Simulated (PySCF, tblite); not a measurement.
# C₅H₁₃GaN₂: geometry, infrared bands and NMR shifts

What infrared bands and NMR shifts should C₅H₁₃GaN₂ (`C=[CH][Ga]([NH]C)[N](C)C`) show?

Programs: tblite 0.8.0 and PySCF 2.14.0, with density-fitted response routines of our own. Each step states its level of theory. These are calculated values for one molecule in the gas phase, unless marked as measured. Atoms count from 0, in the outputs and in this text.

**1. The molecule as given**

21 atoms, charge 0, multiplicity 1; geometry from: force field or distance geometry start.

Bonds of the start (Å): C0–C1 1.32, C1–Ga2 2.19, Ga2–N3 1.84, N3–C4 1.47, Ga2–N5 1.70, N5–C6 1.45, N5–C7 1.46, C0–H8 1.10, C0–H9 1.09, C1–H10 1.08, N3–H11 1.05, C4–H12 1.10, C4–H13 1.10, C4–H14 1.10, C6–H15 1.11, C6–H16 1.11, C6–H17 1.10, C7–H18 1.11, C7–H19 1.11, C7–H20 1.11.

**2. Relaxing the molecule with GFN2-xTB**

Job settings and geometry (Å):

```
{"job": {"kind": "relax", "xc": "GFN2-xTB", "basis": "xTB"}, "charge": 0, "multiplicity": 1}
C     -1.363500     2.674000    -0.259100
C     -0.718700     1.677300    -0.837400
Ga    -0.296500    -0.097400     0.368900
N     -1.659300    -1.211300    -0.159500
C     -2.440800    -2.159100     0.644300
N      1.401300    -0.175600     0.322200
C      1.865900    -0.098500    -1.044400
C      2.570700    -0.095600     1.184300
H     -1.555200     3.553800    -0.896100
H     -1.714900     2.647300     0.775500
H     -0.381500     1.708800    -1.861600
H     -2.358000    -0.812700    -0.841200
H     -3.126600    -1.557700     1.258200
H     -1.816800    -2.846400     1.239200
H     -3.036600    -2.789900    -0.033200
H      2.963300     0.057100    -0.997900
H      1.420400     0.814400    -1.498500
H      1.587600    -1.029000    -1.564900
H      3.165600    -1.020000     1.057000
H      3.187000     0.774500     0.884000
H      2.297800     0.003100     2.259900
```

On the command line:

```
$ OMP_NUM_THREADS=1 python probes_run.py task.json out
```

This one command runs all jobs of the session in turn.

What it wrote:

```text
step      E/eV     max force
  0    -659.76901    3.826
  1    -660.14808    1.820
  2    -660.31426    1.063
  3    -660.42831    0.842
  4    -660.47584    0.652
  5    -660.52541    0.635
  6    -660.55916    0.698
  7    -660.59940    0.766
  8    -660.63880    0.545
  9    -660.66414    0.418
 10    -660.68286    0.367
 11    -660.70513    0.392
 12    -660.72543    0.420
 13    -660.74168    0.288
 14    -660.75693    0.284
 15    -660.77266    0.355
 16    -660.78862    0.323
 17    -660.80484    0.265
 18    -660.82085    0.268
 19    -660.83854    0.292
 20    -660.86078    0.447
 21    -660.88721    0.554
 22    -660.91653    0.505
 23    -660.94899    0.469
 24    -660.97969    0.364
 25    -661.00590    0.555
 26    -661.03357    0.516
 27    -661.05747    0.429
 28    -661.07502    0.327
 29    -661.07235    0.659
 30    -661.09755    0.417
 31    -661.10683    0.312
 32    -661.13277    0.254
 33    -661.13998    0.261
 34    -661.15505    0.222
 35    -661.16151    0.189
 36    -661.16989    0.207
 37    -661.17564    0.229
 38    -661.18091    0.221
 39    -661.18590    0.148
 40    -661.19148    0.164
 41    -661.19633    0.158
 42    -661.20187    0.162
 43    -661.20726    0.172
 44    -661.21250    0.160
 45    -661.21724    0.167
 46    -661.22186    0.138
 47    -661.22648    0.132
 48    -661.23039    0.144
 49    -661.23364    0.135
 50    -661.23671    0.105
 51    -661.23987    0.119
 52    -661.24298    0.146
 53    -661.24568    0.131
 54    -661.24795    0.135
 55    -661.25039    0.113
 56    -661.25316    0.110
 57    -661.25652    0.119
 58    -661.25809    0.100
 59    -661.25973    0.085
 60    -661.26129    0.084
 61    -661.26326    0.106
 62    -661.26544    0.122
 63    -661.26823    0.150
 64    -661.27207    0.163
 65    -661.27737    0.165
 66    -661.28342    0.173
 67    -661.28872    0.141
 68    -661.29146    0.126
 69    -661.29278    0.140
 70    -661.29458    0.077
 71    -661.29627    0.067
 72    -661.29782    0.067
 73    -661.29931    0.077
 74    -661.30091    0.106
 75    -661.30288    0.107
 76    -661.30561    0.094
 77    -661.30851    0.112
 78    -661.31124    0.135
 79    -661.31394    0.138
 80    -661.31796    0.108
 81    -661.32012    0.092
 82    -661.32208    0.090
 83    -661.32348    0.076
 84    -661.32480    0.070
 85    -661.32585    0.057
 86    -661.32649    0.042
 87    -661.32687    0.043
 88    -661.32724    0.050
 89    -661.32773    0.049
 90    -661.32828    0.053
 91    -661.32879    0.043
 92    -661.32928    0.046
 93    -661.32985    0.048
 94    -661.33052    0.059
 95    -661.33125    0.055
 96    -661.33192    0.049
 97    -661.33249    0.046
 98    -661.33293    0.050
 99    -661.33335    0.064
100    -661.33380    0.050
101    -661.33436    0.043
102    -661.33486    0.047
103    -661.33541    0.048
104    -661.33603    0.068
105    -661.33678    0.073
106    -661.33760    0.069
107    -661.33847    0.062
108    -661.33939    0.064
109    -661.34044    0.074
110    -661.34161    0.090
111    -661.34298    0.079
112    -661.34440    0.100
113    -661.34615    0.104
114    -661.34808    0.114
115    -661.35042    0.109
116    -661.35181    0.182
117    -661.35302    0.097
118    -661.35383    0.077
119    -661.35526    0.076
120    -661.35655    0.138
121    -661.35919    0.175
122    -661.36219    0.184
123    -661.35813    0.422
124    -661.36518    0.084
125    -661.36619    0.170
126    -661.36809    0.164
127    -661.37019    0.182
128    -661.37272    0.114
129    -661.37665    0.107
130    -661.37898    0.315
131    -661.38188    0.147
132    -661.38403    0.110
133    -661.38299    0.501
134    -661.38804    0.104
135    -661.38958    0.139
136    -661.39195    0.137
137    -661.39329    0.166
138    -661.39476    0.175
139    -661.39637    0.125
140    -661.39853    0.147
141    -661.40094    0.237
142    -661.40403    0.107
143    -661.40584    0.165
144    -661.40705    0.174
145    -661.40858    0.168
146    -661.41016    0.191
147    -661.41224    0.143
148    -661.41462    0.103
149    -661.41709    0.146
150    -661.41941    0.152
151    -661.42216    0.123
152    -661.42423    0.109
153    -661.42555    0.102
154    -661.42684    0.090
155    -661.42803    0.098
156    -661.42906    0.061
157    -661.42996    0.087
158    -661.43105    0.104
159    -661.43224    0.115
160    -661.43356    0.103
161    -661.43491    0.081
162    -661.43619    0.083
163    -661.43723    0.080
164    -661.43819    0.062
165    -661.43921    0.058
166    -661.44029    0.078
167    -661.44121    0.079
168    -661.44241    0.085
169    -661.44394    0.076
170    -661.44660    0.150
171    -661.44935    0.145
172    -661.45261    0.155
173    -661.45616    0.191
174    -661.45886    0.156
175    -661.46218    0.090
176    -661.46415    0.092
177    -661.46586    0.074
178    -661.46694    0.136
179    -661.46813    0.078
180    -661.46942    0.083
181    -661.47138    0.088
182    -661.47293    0.103
183    -661.47482    0.170
184    -661.47739    0.227
185    -661.47954    0.169
186    -661.48137    0.136
187    -661.48208    0.099
188    -661.48334    0.068
189    -661.48423    0.092
190    -661.48571    0.138
191    -661.48689    0.116
192    -661.48824    0.084
193    -661.48923    0.057
194    -661.49006    0.066
195    -661.49072    0.054
196    -661.49129    0.105
197    -661.49177    0.052
198    -661.49227    0.050
199    -661.49254    0.052
200    -661.49273    0.043
201    -661.49289    0.029
202    -661.49309    0.027
203    -661.49335    0.043
204    -661.49369    0.046
205    -661.49414    0.048
206    -661.49478    0.068
207    -661.49547    0.081
208    -661.49631    0.071
209    -661.49711    0.062
210    -661.49768    0.115
211    -661.49823    0.059
212    -661.49866    0.049
213    -661.49920    0.030
214    -661.49939    0.024
215    -661.49959    0.026
216    -661.49970    0.024
217    -661.49983    0.028
218    -661.49995    0.025
219    -661.50009    0.024
220    -661.50026    0.035
221    -661.50053    0.042
222    -661.50090    0.048
223    -661.50133    0.051
224    -661.50174    0.052
225    -661.50208    0.034
226    -661.50231    0.023
227    -661.50244    0.022
228    -661.50250    0.019
229    -661.50253    0.015
230    -661.50257    0.015
231    -661.50261    0.014
232    -661.50266    0.014
233    -661.50272    0.014
234    -661.50278    0.016
235    -661.50286    0.020
236    -661.50296    0.024
237    -661.50304    0.017
238    -661.50311    0.016
239    -661.50317    0.015
240    -661.50323    0.015
241    -661.50327    0.012
242    -661.50330    0.015
243    -661.50333    0.013
244    -661.50336    0.017
245    -661.50339    0.019
246    -661.50343    0.013
247    -661.50346    0.012
248    -661.50350    0.012
249    -661.50353    0.013
250    -661.50356    0.011
251    -661.50359    0.010
```

Along the way: (not every step is listed)

| step | energy from step 0 (eV) | largest force (eV/Å) |
| --- | --- | --- |
| 0 | 0.0000 | 3.8260 |
| 1 | -0.3791 | 1.8205 |
| 2 | -0.5453 | 1.0632 |
| 3 | -0.6593 | 0.8418 |
| 4 | -0.7068 | 0.6522 |
| 5 | -0.7564 | 0.6352 |
| 6 | -0.7902 | 0.6976 |
| 7 | -0.8304 | 0.7656 |
| 8 | -0.8698 | 0.5447 |
| 31 | -1.3378 | 0.3119 |
| 54 | -1.4789 | 0.1354 |
| 77 | -1.5395 | 0.1124 |
| 100 | -1.5648 | 0.0502 |
| 123 | -1.5891 | 0.4220 |
| 146 | -1.6412 | 0.1908 |
| 169 | -1.6749 | 0.0764 |
| 192 | -1.7192 | 0.0837 |
| 215 | -1.7306 | 0.0265 |
| 238 | -1.7341 | 0.0158 |
| 246 | -1.7344 | 0.0133 |
| 247 | -1.7345 | 0.0121 |
| 248 | -1.7345 | 0.0116 |
| 249 | -1.7345 | 0.0135 |
| 250 | -1.7346 | 0.0110 |
| 251 | -1.7346 | 0.0100 |

Distances of close pairs at the start and the end, largest changes first:

| bond | before (Å) | after (Å) | change (Å) |
| --- | --- | --- | --- |
| C1–Ga2 | 2.187 | 2.014 | -0.173 |
| Ga2–N5 | 1.700 | 1.854 | +0.153 |
| N3–H11 | 1.054 | 1.015 | -0.039 |
| C7–H20 | 1.114 | 1.092 | -0.022 |
| C0–H8 | 1.103 | 1.083 | -0.020 |
| C6–H16 | 1.113 | 1.098 | -0.014 |
| C4–H13 | 1.103 | 1.091 | -0.012 |
| C6–H15 | 1.109 | 1.099 | -0.011 |

The end geometry stands in the next job.

**3. Harmonic vibrations with GFN2-xTB**

Job settings and geometry (Å):

```
{"job": {"kind": "ir", "xc": "GFN2-xTB", "basis": "xTB"}, "charge": 0, "multiplicity": 1}
C     -2.015614     2.508306    -1.323222
C     -0.770346     2.135788    -1.066357
Ga    -0.359518     0.428117    -0.080739
N     -1.742435    -0.504449     0.697927
C     -1.814143    -1.865602     1.217537
N      1.392755    -0.172855    -0.016759
C      2.397336     0.277867    -0.959296
C      1.904870    -1.163276     0.908787
H     -2.257404     3.429939    -1.837946
H     -2.860441     1.896743    -1.033687
H      0.052697     2.776570    -1.375015
H     -2.552064     0.031574     0.994555
H     -1.810876    -1.896445     2.314134
H     -0.953753    -2.428448     0.853362
H     -2.722444    -2.367678     0.865843
H      2.777332    -0.554430    -1.567696
H      3.252319     0.733689    -0.441753
H      1.955487     1.020028    -1.629592
H      2.221076    -2.079759     0.391009
H      2.771001    -0.771043     1.458968
H      1.125244    -1.417693     1.629472
```

What it wrote:

```text
mode    cm-1     km/mol
  1      47.6      1.33
  2      59.5      1.23
  3      75.8      1.98
  4      85.4     20.97
  5      93.6      3.82
  6     103.0      1.29
  7     125.6      4.24
  8     134.6      4.09
  9     173.0      4.49
 10     236.1     11.17
 11     247.9      2.51
 12     260.5     10.58
 13     271.9      8.23
 14     307.2     26.78
 15     396.1     62.67
 16     416.2     17.27
 17     455.3     12.36
 18     509.1     41.26
 19     530.5     81.66
 20     910.6     14.40
 21     958.0     82.77
 22     966.8     12.65
 23    1018.0     17.78
 24    1020.5     27.59
 25    1046.5      0.92
 26    1088.9     63.79
 27    1094.2      1.20
 28    1104.4     15.04
 29    1115.6      0.87
 30    1177.1     42.84
 31    1211.2     25.50
 32    1231.3      7.42
 33    1305.9     10.57
 34    1391.7      1.49
 35    1406.1      0.66
 36    1412.6      5.04
 37    1415.3      4.68
 38    1465.9      0.20
 39    1471.1      8.65
 40    1487.9      1.44
 41    1499.9     10.03
 42    1500.9      3.97
 43    1507.2      2.41
 44    1630.0      3.44
 45    2854.8    131.37
 46    2856.7     21.87
 47    2886.7     19.63
 48    2888.1     76.60
 49    2893.3    199.62
 50    2920.7     94.76
 51    2949.2     30.90
 52    2964.1     44.55
 53    2971.2     38.63
 54    2987.0     19.96
 55    3028.5     43.91
 56    3046.8     43.64
 57    3335.9      9.28
```

The strongest bands and the atoms that carry them (share of the mass-weighted mode):

| cm⁻¹ | km/mol | atoms |
| --- | --- | --- |
| 396 | 62.7 | H11 57 %, N3 10 % |
| 530 | 81.7 | N3 36 %, Ga2 26 %, C1 10 % |
| 958 | 82.8 | N5 17 %, C6 17 %, C7 16 %, H17 11 % |
| 1089 | 63.8 | N3 43 %, C4 40 % |
| 2855 | 131.4 | H18 51 %, H19 27 % |
| 2888 | 76.6 | H12 74 %, H14 16 % |
| 2893 | 199.6 | H16 32 %, H15 25 %, H19 24 %, H18 14 % |
| 2921 | 94.8 | H14 77 %, H12 18 % |

**4. Shielding tensors: PBE0/pcSseg-1**

Settings changed since step 3:

```diff
@@ -1,2 +1,2 @@
-{"job": {"kind": "ir", "xc": "GFN2-xTB", "basis": "xTB"}, "charge": 0, "multiplicity": 1}
+{"job": {"kind": "nmr", "xc": "PBE0", "basis": "pcSseg-1"}, "charge": 0, "multiplicity": 1}
 C     -2.015614     2.508306    -1.323222
```

With the program's defaults for keys left out, this is: GIAO PBE0/pcSseg-1 NMR shielding, non-relativistic, gas phase.

What it wrote:

```text
coarse grid: 75696 points
cycle   1  E = -2231.6978590995  dE =  3.890e-03  |g| = 1.088e+00  |ddm| = 4.130e+00
cycle   2  E = -2231.5556918592  dE =  1.422e-01  |g| = 1.415e+00  |ddm| = 1.437e+00
cycle   3  E = -2231.8296101833  dE = -2.739e-01  |g| = 1.686e-01  |ddm| = 9.686e-01
cycle   4  E = -2231.8347447437  dE = -5.135e-03  |g| = 7.093e-02  |ddm| = 1.601e-01
cycle   5  E = -2231.8357207200  dE = -9.760e-04  |g| = 1.355e-02  |ddm| = 6.015e-02
cycle   6  E = -2231.8357572819  dE = -3.656e-05  |g| = 5.099e-03  |ddm| = 1.490e-02
cycle   7  E = -2231.8357632444  dE = -5.963e-06  |g| = 1.239e-03  |ddm| = 4.485e-03
final grid: 161152 points
cycle   8  E = -2231.8356756211  dE =  3.681e-07  |g| = 1.900e-03  |ddm| = 3.030e-03
cycle   9  E = -2231.8356740742  dE =  1.547e-06  |g| = 3.244e-03  |ddm| = 3.830e-03
cycle  10  E = -2231.8356764284  dE = -2.354e-06  |g| = 1.981e-04  |ddm| = 2.358e-03
cycle  11  E = -2231.8356764367  dE = -8.308e-09  |g| = 4.622e-05  |ddm| = 2.119e-04
cycle  12  E = -2231.8356764371  dE = -3.802e-10  |g| = 8.163e-06  |ddm| = 3.408e-05
converged SCF energy = -2231.8356764371

GIAO shielding tensors (ppm)
atom      isotropic    diamagn.    paramagn.     s11        s22        s33       span
  0 C       43.043     254.490    -211.446    -82.678     50.907    160.902    243.580
  1 C       41.368     261.284    -219.917    -73.585     24.126    173.563    247.148
  2 Ga    1399.441    2645.417   -1245.976   1283.277   1405.773   1509.275    225.998
  3 N      227.932     327.249     -99.316    192.451    238.819    252.527     60.076
  4 C      149.092     242.949     -93.857    123.741    139.738    183.797     60.056
  5 N      202.101     332.332    -130.231    142.643    212.887    250.773    108.129
  6 C      141.219     244.646    -103.427    115.795    125.164    182.699     66.904
  7 C      140.440     245.417    -104.976    115.742    123.722    181.857     66.115
  8 H       25.120      27.861      -2.741     22.076     24.137     29.147      7.071
  9 H       25.596      33.217      -7.621     22.191     23.414     31.183      8.992
 10 H       24.956      32.772      -7.816     22.330     23.783     28.754      6.425
 11 H       30.612      34.811      -4.200     20.969     30.266     40.601     19.633
 12 H       28.408      28.459      -0.051     23.525     25.807     35.892     12.367
 13 H       28.534      31.079      -2.545     23.535     28.494     33.573     10.037
 14 H       28.479      27.910       0.570     23.009     26.267     36.163     13.154
 15 H       28.870      29.449      -0.579     24.187     26.552     35.870     11.682
 16 H       28.873      29.288      -0.414     24.343     26.305     35.971     11.628
 17 H       28.221      31.443      -3.222     22.565     28.037     34.062     11.497
 18 H       28.728      29.885      -1.157     24.356     26.323     35.504     11.148
 19 H       28.912      29.594      -0.682     24.607     26.301     35.828     11.221
 20 H       28.150      32.014      -3.864     22.528     28.583     33.338     10.811
```

It took 1.9 min on 1 thread of Arm Neoverse N1, shared host; peak memory 1 GiB.

Shifts follow as δ = σ(reference) − σ, with reference shieldings (ppm) from runs at the same level and on the same kind of geometry: ¹H TMS 31.72, ¹³C TMS 186.9, ¹⁵N NH3 267.7. The references are single molecules in the gas phase, so shifts against H2O, NH3, PH3, H3PO4 or CFCl3 are not on the usual liquid scales and can be off by tens of ppm. Atoms listed in one row are averaged.

| atoms | environment | σ (ppm) | δ (ppm) |
| --- | --- | --- | --- |
| C1 | alkene CH | 41.4 | 145.6 |
| C0 | terminal =CH2 carbon | 43.0 | 143.9 |
| C6, C7 | methyl carbon bonded to N | 140.8 | 46.1 |
| C4 | methyl carbon bonded to N | 149.1 | 37.8 |
| H10 | hydrogen on an alkene CH | 24.96 | 6.76 |
| H8 | hydrogen on a terminal =CH2 carbon | 25.12 | 6.60 |
| H9 | hydrogen on a terminal =CH2 carbon | 25.60 | 6.12 |
| H12, H13, H14 | hydrogen on a methyl carbon bonded to N | 28.47 | 3.24 |
| H15, H16, H17, H18, H19, H20 | hydrogen on a methyl carbon bonded to N | 28.63 | 3.09 |
| H11 | hydrogen on a nitrogen bonded to C, Ga | 30.61 | 1.11 |
| Ga2 | Ga bonded to C, 2 N | 1399 | – |
| N5 | nitrogen bonded to 2 C, Ga | 202.1 | 65.6 |
| N3 | nitrogen bonded to C, Ga, H | 227.9 | 39.8 |

The run also stored atomic charges by several schemes (e):

| atoms | Mulliken | IAO | Hirshfeld | ESP fit |
| --- | --- | --- | --- | --- |
| C0 | -0.13 | -0.27 | -0.10 | -0.27 |
| C1 | -0.56 | -0.40 | -0.17 | -0.40 |
| Ga2 | 1.17 | 0.79 | 0.47 | 0.58 |
| N3 | -0.81 | -0.63 | -0.29 | -0.61 |
| C4 | -0.07 | -0.29 | -0.08 | -0.07 |
| N5 | -0.92 | -0.45 | -0.21 | -0.18 |
| C6, C7 | -0.06 | -0.28 | -0.08 | -0.34 |

Mayer bond orders: C0–C1 1.96, C1–Ga2 0.81, Ga2–N3 0.90, N3–C4 0.97, Ga2–N5 0.84, N5–C6 0.98, N5–C7 0.98.

Orbitals, density, ELF and potential are computed afterwards from the orbital file.

Frontier orbitals at PBE0/pcSseg-1, with the share of their density that lies nearest to each atom:

| orbital | energy (eV) | lies on |
| --- | --- | --- |
| HOMO | -5.79 | N5 53 %; N3 15 % |
| LUMO | -0.49 | Ga2 25 %; C0, C1 about 21 % each; H8, H9, H10 about 5 % each |

ELF in a plane through or near 10 of the atoms.

Values, 10 rows by 14 columns:
```
0.00 0.00 0.00 0.00 0.00 0.00 0.00 0.00 0.00 0.00 0.00 0.00 0.00 0.00
0.00 0.00 0.00 0.00 0.00 0.00 0.05 0.09 0.01 0.00 0.00 0.00 0.00 0.00
0.00 0.00 0.00 0.00 0.00 0.01 0.77 0.97 0.14 0.00 0.00 0.00 0.00 0.00
0.00 0.00 0.00 0.00 0.24 0.09 0.13 0.62 0.71 0.97 0.15 0.00 0.00 0.00
0.00 0.00 0.00 0.07 0.62 0.97 0.02 0.64 0.67 0.27 0.01 0.09 0.00 0.00
0.00 0.00 0.01 0.24 0.62 0.87 0.83 0.72 0.17 0.21 0.85 0.85 0.01 0.00
0.00 0.00 0.00 0.01 0.18 0.51 0.27 0.10 0.73 0.13 0.47 0.97 0.41 0.00
0.00 0.00 0.00 0.04 0.99 0.89 0.58 0.01 0.99 0.97 0.02 0.90 0.07 0.00
0.00 0.00 0.00 0.00 0.01 0.01 0.00 0.00 0.01 0.01 0.00 0.00 0.00 0.00
0.00 0.00 0.00 0.00 0.00 0.00 0.00 0.00 0.00 0.00 0.00 0.00 0.00 0.00
```
The map spans 13.3 Å across and 12.2 Å up, centred on the molecule. Atoms in the plane (x, y in Å): C1 (2.0, -1.5), Ga2 (0.5, -0.1), N3 (1.0, 1.6), N5 (-1.2, -0.7), C7 (-2.4, 0.2), H8 (4.0, -2.0), H10 (1.7, -2.6), H11 (1.9, 1.9), H12 (0.0, 3.4), H16 (-2.2, -2.5).

On the surface of density 0.002 e/bohr³ the electrostatic potential runs from -0.89 V near N3 to 1.13 V near H11.

**5. Results**

```
                                                               quantity                                   value
                              strongest single infrared mode (GFN2-xTB)                   2893 cm⁻¹, 200 km/mol
                                           zero-point energy (GFN2-xTB)                          106.6 kcal/mol
¹³C shifts against TMS (PBE0/pcSseg-1, means over atoms taken as alike)            145.6, 143.9, 46.1, 37.8 ppm
 ¹H shifts against TMS (PBE0/pcSseg-1, means over atoms taken as alike)  6.76, 6.60, 6.12, 3.24, 3.09, 1.11 ppm
                                 ¹⁵N shifts against NH3 (PBE0/pcSseg-1)                          65.6, 39.8 ppm
                                       shieldings of Ga (PBE0/pcSseg-1)                          Ga2 1399.4 ppm
                                  surface potential, least and greatest                      -0.89 V and 1.13 V
```

The optimisation took 251 steps and gained 1.735 eV; among the close pairs (by a distance rule), C1–Ga2 changed most, from 2.187 to 2.014 Å. No mode is imaginary among the 57: a minimum at this level. The strongest single mode, at 2893 cm⁻¹, moves mainly H16, H15 and H19. Unscaled tight-binding wavenumbers are off by several per cent, some by more. Its intensities can rank the bands wrongly. C1 (alkene CH) lies farthest downfield among carbon, at 145.6 ppm; the olefinic region. H10 (hydrogen on an alkene CH) lies farthest downfield among hydrogen, at 6.76 ppm; olefinic region. By nearest atom (PBE0/pcSseg-1), the HOMO sits on N5 53 %; N3 15 % and the LUMO on Ga2 25 %; C0, C1 about 21 % each. Spin-orbit coupling is left out, which matters for shieldings and couplings at and beside the heavy atoms.
